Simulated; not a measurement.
# CH4Ge + H2: a complex and its separated parts

Aim: how far the complex at one end of a reaction step lies below its separated, relaxed parts, level by level.

The runs use an electronic-structure code, Gaussian basis; PBE0-D4/def2-TZVP structures, single points in def2-TZVPP, no counterpoise correction.

Levels: SPW92, PBE-D4, BLYP-D4, r2SCAN-D4, B97M-V, PBE0-D4, B3LYP-D4, r2SCAN0-D4, BHLYP-D4, CAM-B3LYP-D4, wB97X-V, wB97M-V, B2PLYP, PBE-QIDH, RPA on PBE, Hartree-Fock, MP2, CCSD, CCSD(T).

Cores are frozen in the correlated methods. Filled d shells of the heavier atoms are correlated. B3LYP uses VWN-RPA correlation. B2PLYP carries no dispersion term here.

94 further runs of the same task are left out: 94 set aside as unsound or not needed.

## (1) Starting geometry

The complex: 8 atoms, charge 0, spin multiplicity 1.

Atoms are counted from 1 here; the program's logs count them from 0.

Bond lengths: Ge1–C2 2.004 Å, Ge1–H5 1.596 Å, C2–H6 1.089 Å, C2–H7 1.091 Å, C2–H8 1.097 Å, H3–H4 0.776 Å. Angles: C2–Ge1–H5 95.7°, Ge1–C2–H6 115.5°, Ge1–C2–H7 111.3°, Ge1–C2–H8 104.8°, H6–C2–H7 110.0°, H6–C2–H8 107.4°, H7–C2–H8 107.3°.

As a file:

```xyz
8
CH6Ge
Ge   -0.80225    0.07521    0.96566
C     0.63535   -0.82560   -0.10135
H    -0.97654    1.40196   -0.68010
H    -1.64801    1.01431   -0.64370
H     0.02034    1.41433    1.24112
H     1.24015   -0.16731   -0.72378
H     0.22994   -1.63944   -0.70425
H     1.30112   -1.27355    0.64641
```

Its parts: CH4Ge holds atoms 1, 2, 5, 6, 7, 8; H2 holds atoms 3, 4. Each part counts its atoms afresh in its own runs.

## (2) Relaxing CH4Ge alone

Contents of relax-a/in.yaml:

```yaml
crystal:
  periodic: [false, false, false]
  atoms:
    - {symbol: Ge, position_ang: [-0.802248, 0.075214, 0.965655]}
    - {symbol: C, position_ang: [0.635351, -0.825602, -0.101349]}
    - {symbol: H, position_ang: [0.020336, 1.414331, 1.241119]}
    - {symbol: H, position_ang: [1.240148, -0.167315, -0.723781]}
    - {symbol: H, position_ang: [0.229941, -1.639444, -0.704254]}
    - {symbol: H, position_ang: [1.301122, -1.273554, 0.646415]}
basis:
  gaussian: {orbitals: def2-TZVP}
hamiltonian: {xc: pbe0, dispersion: d4}
relax: {f_tol: 0.005, max_steps: 200}
```

Started as:

```
$ dft run in.yaml --threads 2 --pin off --events-out ev --progress --plain --max-ram 4352MiB
```

Further steps of the session: Relaxing H2 alone; SPW92/def2-TZVPP; PBE-D4/def2-TZVPP; BLYP-D4/def2-TZVPP; r2SCAN-D4/def2-TZVPP; B97M-V/def2-TZVPP; PBE0-D4/def2-TZVPP; B3LYP-D4/def2-TZVPP; r2SCAN0-D4/def2-TZVPP; BHLYP-D4/def2-TZVPP; CAM-B3LYP-D4/def2-TZVPP; wB97X-V/def2-TZVPP; wB97M-V/def2-TZVPP; B2PLYP/def2-TZVPP; PBE-QIDH/def2-TZVPP; RPA on PBE/def2-TZVPP; CCSD(T)/def2-TZVPP; Vibrations of CH4Ge; Vibrations of H2.

Q: Predict the outcome of this session. Wanted: complex less parts, CCSD(T)/def2-TZVPP; with zero-point energy; largest T1 diagnostic.

**Answer**, as computed:

```
                              quantity           value
complex less parts, CCSD(T)/def2-TZVPP  -2.17 kcal/mol
                with zero-point energy  +1.25 kcal/mol
                 largest T1 diagnostic           0.011
```

At CCSD(T) the complex lies 2.17 kcal/mol below its parts. The functionals run from BHLYP-D4, off by -0.06 kcal/mol, to SPW92, off by -9.14 kcal/mol, against CCSD(T). By rung, the mean size of the error is: LDA 9.14, GGA 1.85, meta-GGA 1.60, hybrid 1.39, range-separated hybrid 0.75, double hybrid 0.92 kcal/mol. PBE-D4 gives a relative energy 3.21 kcal/mol too low, an error of 148 % of the reference. No counterpoise was applied, and triple zeta lacks some correlation, so the CCSD(T) reference has a basis error of its own, and close matches with it are partly luck. The restricted Hartree–Fock reference is unstable towards an unrestricted one at one or more of these structures.

Run times: 160 of the runs behind this (inputs of 2 to 8 atoms) needed 0.1 to 46 s of wall time each (median 1.2 s), on 2 threads of Arm Neoverse V2. Among them: BLYP-D4/def2-TZVPP (7 runs, 2 to 8 atoms), 0.1 to 1.3 s each; BHLYP-D4/def2-TZVPP (7 runs, 2 to 8 atoms), 0.1 to 1.7 s each; PBE0-D4/def2-TZVP relaxation (4 runs, 2 to 6 atoms), 0.15 to 13 s each; r2SCAN-D4/def2-TZVPP (7 runs, 2 to 8 atoms), 0.3 to 2.7 s each; B97M-V/def2-TZVPP (7 runs, 2 to 8 atoms), 0.2 to 6.5 s each; PBE0-D4/def2-TZVP vibrational analysis (7 runs, 2 to 8 atoms), 0.2 to 46 s each. This isn't a like-for-like benchmark. The hosts were shared, and the program was a development build.
